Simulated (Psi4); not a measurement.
# CHFGaN (SMILES N#[C][GaH][F]) at M06-L/cc-pVDZ

What is the vertical ionisation energy of CHFGaN at M06-L/cc-pVDZ? 

Program for the calculation: Psi4 1.11.

2 further runs of the same task are left out: 2 set aside as unsound or not needed.

## 1. The molecule

CHFGaN: 5 atoms, total charge 0, spin state singlet. SMILES: `N#[C][GaH][F]`. The coordinates come from a PBE0-D4/def2-TZVP relaxation.

Bond lengths: N1–C2 1.152 Å, C2–Ga3 1.931 Å, Ga3–F4 1.741 Å, Ga3–H5 1.539 Å. Angles: N1–C2–Ga3 177.5°, C2–Ga3–F4 112.3°, C2–Ga3–H5 127.5°, F4–Ga3–H5 120.2°.

## 2. Energy and forces at M06-L/cc-pVDZ

chfgan.json

```json
{
  "schema_name": "qcschema_input",
  "schema_version": 1,
  "molecule": {
    "schema_name": "qcschema_molecule",
    "schema_version": 2,
    "symbols": ["N", "C", "Ga", "F", "H"],
    "geometry": [2.29412752, -3.13165413, 2.39239327, 1.21131445, -1.63404618, 1.24022726, -0.49076187, 0.98076786, -0.65290038, -3.25921065, -0.10110035, -2.06471476, 0.33863892, 3.74675999, -0.99324005],
    "molecular_charge": 0,
    "molecular_multiplicity": 1,
    "fix_symmetry": "c1",
    "fix_com": true,
    "fix_orientation": true
  },
  "driver": "gradient",
  "model": {
    "method": "m06-l",
    "basis": "cc-pVDZ"
  },
  "keywords": {
    "reference": "rks",
    "puream": true,
    "e_convergence": 1e-09,
    "d_convergence": 1e-08,
    "scf_type": "pk",
    "dft_radial_points": 99,
    "dft_spherical_points": 590
  }
}
```

Run with:

```bash
$ psi4 --qcschema chfgan.json -n 1 --memory 2200MB
```

stdout:

```text
[...]
  Running in c1 symmetry.
[...]
  Nuclear repulsion =  224.030503629408230
[...]
  Multiplicity = 1
[...]
  Nalpha       = 27
  Nbeta        = 27
[...]
    Number of basis functions: 74
[...]
   @RKS iter   1: -2117.43924577753751   -3.37445e+00   1.46084e-02 DIIS/ADIIS
[...]
   @RKS iter  13: -2118.07872487119403   -3.18323e-12   4.61407e-09 DIIS
[...]
    Orbital Energies [Eh]
    ---------------------
    Doubly Occupied:
       1A   -372.029232     2A    -45.927142     3A    -40.585177
       4A    -40.580656     5A    -40.580150     6A    -24.484379
       7A    -14.201985     8A    -10.090590     9A     -5.580786
      10A     -3.823541    11A     -3.813217    12A     -3.810383
      13A     -1.134608    14A     -0.877230    15A     -0.839263
      16A     -0.836856    17A     -0.834274    18A     -0.830914
      19A     -0.826113    20A     -0.514473    21A     -0.414420
      22A     -0.374554    23A     -0.359558    24A     -0.345815
      25A     -0.333154    26A     -0.327682    27A     -0.315298
[...]
  @RKS Final Energy: -2118.07872487119403
   => Energetics <=
    Nuclear Repulsion Energy =            224.0305036294082299
    One-Electron Energy =               -3394.0635755812140815
    Two-Electron Energy =                1150.0980407801366709
    DFT Exchange-Correlation Energy =     -98.1436936995247180
    Empirical Dispersion Energy =           0.0000000000000000
    VV10 Nonlocal Energy =                  0.0000000000000000
    Total Energy =                      -2118.0787248711940265
[...]
 Multipole Moments:
 ------------------------------------------------------------------------------------
     Multipole            Electronic (a.u.)      Nuclear  (a.u.)        Total (a.u.)
 ------------------------------------------------------------------------------------
 L = 1.  Multiply by 2.5417464519 to convert [e a0] to [Debye]
 Dipole X            :         20.9439284          -20.8810956            0.0628329
 Dipole Y            :         -0.3205572            1.5148045            1.1942474
 Dipole Z            :         15.2940467          -15.6274682           -0.3334215
 Magnitude           :                                                    1.2415090
[...]
  -Total Gradient:
     Atom            X                  Y                   Z
    ------   -----------------  -----------------  -----------------
       1       -0.020976488770     0.029325510982    -0.022420178726
       2        0.018671524687    -0.026358160704     0.020036686359
       3       -0.009654828549    -0.006636894333    -0.004028534968
       4        0.012014700692     0.004373740601     0.006227104246
       5       -0.000277200673    -0.000919145659     0.000111502221
[...]
```

The result, in JSON:

```text
{
 "driver": "gradient",
 "model": {
  "method": "m06-l",
  "basis": "cc-pVDZ"
 },
 "success": true,
 "return_result": [-0.0209764887704747, 0.029325510982131986, -0.022420178726159534, 0.0186715246872593, -0.026358160704247735, 0.020036686358971656, -0.009654828548601377, -0.00663689433284928, -0.004028534968240182, 0.012014700691517416, 0.004373740600913424, 0.006227104246418577, -0.0002772006733698651, -0.0009191456587281099, 0.00011150222075750546],
 "properties": {
  "calcinfo_nbasis": 74,
  "calcinfo_nmo": 74,
  "calcinfo_nalpha": 27,
  "calcinfo_nbeta": 27,
  "calcinfo_natom": 5,
  "nuclear_repulsion_energy": 224.03050362940823,
  "return_energy": -2118.078724871194,
  "return_gradient": [-0.0209764887704747, 0.029325510982131986, -0.022420178726159534, 0.0186715246872593, -0.026358160704247735, 0.020036686358971656, -0.009654828548601377, -0.00663689433284928, -0.004028534968240182, 0.012014700691517416, 0.004373740600913424, 0.006227104246418577, -0.0002772006733698651, -0.0009191456587281099, 0.00011150222075750546],
  "scf_one_electron_energy": -3394.063575581214,
  "scf_two_electron_energy": 1150.0980407801367,
  "scf_xc_energy": -98.14369369952472,
  "scf_dipole_moment": [0.06283288631197692, 1.1942473549777457, -0.3334215493438091],
  "scf_total_energy": -2118.078724871194,
  "scf_total_gradient": [-0.0209764887704747, 0.029325510982131986, -0.022420178726159534, 0.0186715246872593, -0.026358160704247735, 0.020036686358971656, -0.009654828548601377, -0.00663689433284928, -0.004028534968240182, 0.012014700691517416, 0.004373740600913424, 0.006227104246418577, -0.0002772006733698651, -0.0009191456587281099, 0.00011150222075750546],
  "scf_iterations": 13
 }
}
```

Run time: 50 s. Hardware: 1 thread of AMD EPYC 7B13 (Zen 3), shared host; peak memory 1.7 GiB.

## 3. The doublet cation: a single-point energy at UM06-L/cc-pVDZ

chfgan.xyz

```xyz
5
CHFGaN
N      1.214000    -1.657200     1.266000
C      0.641000    -0.864700     0.656300
Ga    -0.259700     0.519000    -0.345500
F     -1.724700    -0.053500    -1.092600
H      0.179200     1.982700    -0.525600
```

job.py

```python
import psi4

psi4.set_memory(2200000000)
psi4.set_num_threads(1)
psi4.set_output_file('run.log', False)

with open('chfgan.xyz') as f:
    atoms = ''.join(f.readlines()[2:])
molecule = psi4.geometry('1 2\n' + atoms + 'symmetry c1\nno_reorient\nno_com')

options = {'basis': 'cc-pVDZ', 'reference': 'uks', 'puream': True, 'e_convergence': 1e-09, 'd_convergence': 1e-08, 'scf_type': 'pk', 'dft_radial_points': 99, 'dft_spherical_points': 590, 'maxiter': 100}
psi4.set_options(options)

result = psi4.energy('m06-l')
print('E =', round(result, 9))
```

Run with:

```bash
$ python job.py
```

run.log:

```text
[...]
  Running in c1 symmetry.
[...]
  Nuclear repulsion =  224.030503645129642
[...]
  Multiplicity = 2
[...]
  Nalpha       = 27
  Nbeta        = 26
[...]
    Number of basis functions: 74
[...]
   @UKS iter   1: -2116.80480604045579   -2.74001e+00   1.68686e-02 ADIIS/DIIS
[...]
   @UKS iter  22: -2117.64258433731720    1.81899e-12   6.29967e-09 DIIS
[...]
   @S^2 Observed:                7.585592945E-01
[...]
    Orbital Energies [Eh]
    ---------------------
    Alpha Occupied:
       1A   -372.295115     2A    -46.192344     3A    -40.849663
       4A    -40.846326     5A    -40.845843     6A    -24.766534
       7A    -14.504174     8A    -10.378973     9A     -5.844671
      10A     -4.085039    11A     -4.077550    12A     -4.076011
      13A     -1.407698    14A     -1.158701    15A     -1.102069
      16A     -1.098341    17A     -1.097052    18A     -1.096953
      19A     -1.090434    20A     -0.779229    21A     -0.683225
      22A     -0.640772    23A     -0.632771    24A     -0.617212
      25A     -0.601157    26A     -0.597113    27A     -0.592977
    Alpha Virtual:
[...]
  @UKS Final Energy: -2117.64258433731720
   => Energetics <=
    Nuclear Repulsion Energy =            224.0305036451296417
    One-Electron Energy =               -3379.6874380270714937
    Two-Electron Energy =                1135.7581657329524205
    DFT Exchange-Correlation Energy =     -97.7438156883277998
    Empirical Dispersion Energy =           0.0000000000000000
    VV10 Nonlocal Energy =                  0.0000000000000000
    Total Energy =                      -2117.6425843373172029
[...]
 Multipole Moments:
 ------------------------------------------------------------------------------------
     Multipole            Electronic (a.u.)      Nuclear  (a.u.)        Total (a.u.)
 ------------------------------------------------------------------------------------
 L = 1.  Multiply by 2.5417464519 to convert [e a0] to [Debye]
 Dipole X            :         21.2572679          -20.8810957            0.3761721
 Dipole Y            :         -0.6021537            1.5148045            0.9126508
 Dipole Z            :         15.5438605          -15.6274681           -0.0836076
 Magnitude           :                                                    0.9906700
[...]
```

On the terminal:

```text
E = -2117.642584337
```

Wall time 54 s (1 thread of AMD EPYC 7B13 (Zen 3), shared host); peak memory 1.7 GiB.

## 4. What came out

At M06-L/cc-pVDZ:

| quantity | value |
| --- | --- |
| singlet CHFGaN: total energy | -2118.07872 Eh |
| singlet CHFGaN: dipole moment | 3.16 D |
| singlet CHFGaN: HOMO energy | -8.58 eV |
| singlet CHFGaN: LUMO energy | -2.93 eV |
| singlet CHFGaN: HOMO–LUMO gap | 5.65 eV |
| singlet CHFGaN: largest force on an atom | 2.183 eV/Å |
| doublet cation: total energy | -2117.64258 Eh |
| doublet cation: HOMO energy (highest over α and β) | -15.84 eV |
| doublet cation: LUMO energy (lowest over α and β) | -15.09 eV |
| doublet cation: ⟨S²⟩ | 0.759 |
| vertical ionisation energy (to the doublet cation) | 11.868 eV |

Removing an electron at fixed nuclei costs 11.87 eV (274 kcal/mol). The largest force (singlet CHFGaN) is 2.18 eV/Å: the shape isn't a stationary point for this species at this level. −ε(HOMO) before ionisation, 8.58 eV, is 3.29 eV below this ionisation energy.
